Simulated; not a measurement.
**CsBa3H: from a guess to a relaxed structure**

Where does this trial cell of CsBa3H go when cell and atoms are let free?

Method: DFT PBE, scalar-relativistic, plane waves, PAW.

## Step 1: The structure to begin with

It takes space group Pm-3m (No. 221, cubic). Conventional cell: a = 5.405 Å, b = 5.405 Å, c = 5.405 Å, α = 90.00°, β = 90.00°, γ = 90.00°. Cs (site symmetry m-3m) is surrounded by 6 Ba at 2.70 Å. Ba (site symmetry 4/mmm) is surrounded by 2 Cs at 2.70 Å and 8 Ba at 3.82 Å and 4 H at 3.82 Å. Around H (site symmetry m-3m) lie 12 Ba at 3.82 Å.

Structure file:

```
Cs Ba H
1.0
     5.40465    0.00000    0.00000
     0.00000    5.40465    0.00000
     0.00000    0.00000    5.40465
Cs Ba H
1 3 1
Direct
  0.00000 0.00000 0.00000
  0.50000 0.00000 0.00000
  0.00000 0.50000 0.00000
  0.00000 0.00000 0.50000
  0.50000 0.50000 0.50000
```

A structure generator made this guess: species swapped into a database cell of CsPbF3 (Pm-3m, No. 221), with H on the Cs sites, Cs on the Pb sites and Ba on the F sites. Lengths come from tabulated atomic sizes and are only a guess.

## Step 2: A first look at the guess

Input file input.yaml:

```yaml
crystal:
  lattice:
    - [5.40465033, 0.0, 0.0]
    - [0.0, 5.40465033, 0.0]
    - [0.0, 0.0, 5.40465033]
  atoms:
    - { symbol: Cs, position: [0.0, 0.0, 0.0] }
    - { symbol: Ba, position: [0.5, 0.0, 0.0] }
    - { symbol: Ba, position: [0.0, 0.5, 0.0] }
    - { symbol: Ba, position: [0.0, 0.0, 0.5] }
    - { symbol: H, position: [0.5, 0.5, 0.5] }
basis:
  ecutwfc: 420
kpoints:
  mp_grid: { grid: [4, 4, 4] }
hamiltonian:
  xc: pbe
scf:
  occupations: { method: gaussian, width: 0.1 }
  lower_state_search: "off"
output:
  forces: true
  stress: true
  eigenvalues: true
```

On the command line:

```
$ dft run input.yaml --threads 1 --pin off --max-ram 2048MiB --backend cpu --events-out ev --progress --plain --runs-dir out
```

Log (excerpt; [...] marks lines left out):

```text
[...]
SCF converged after 7 iterations
Free energy (F): -23524.770189 eV
[...]
E sigma→0 (E₀):  -23524.760610 eV
Entropy (-TS):   -0.019157 eV (-3.831 meV/atom)
Fermi energy:    9.827025 eV
[...]
--- Forces (eV/Å), atoms counted from 1 ---
  atom   1  Cs    -0.00000000     0.00000000     0.00000000
  atom   2  Ba     0.00000000    -0.00000000     0.00000000
  atom   3  Ba     0.00000000     0.00000000     0.00000000
  atom   4  Ba     0.00000000     0.00000000    -0.00000000
  atom   5  H      0.00000000    -0.00000000    -0.00000000
[...]
--- Stress (GPa, compression-positive) ---
       23.557098       0.000000      -0.000000
        0.000000      23.557098       0.000000
       -0.000000       0.000000      23.557098
  P = ⅓ Tr σ = 23.5571 GPa (235.571 kbar)
--- Band table (eV; the first three rows and the last of 10) ---
  k-point 0: bands = ["-19.3046", "-18.5440", "-18.5440", "-13.4339", "-6.8193", "-6.8193", "-6.8193", "-3.7306", "-3.7306", "-3.7306", "-3.6943", "-3.6943", "-3.6943", "2.6791", "2.6791", "2.6791", "6.2361", "7.5957", "7.5957", "7.5957", "9.6029", "9.6029", "10.8327", "11.1281", "11.1281"]
[...]
```

It took 3.2 s on 1 thread of Arm Neoverse V2, shared host; peak memory 0.38 GiB.

The probe gives pressure 23.6 GPa, largest force 0.00 eV/Å, gap on this mesh none (metal). A cheap, loose relaxation comes first.

(Continued in part 2 of 4.)
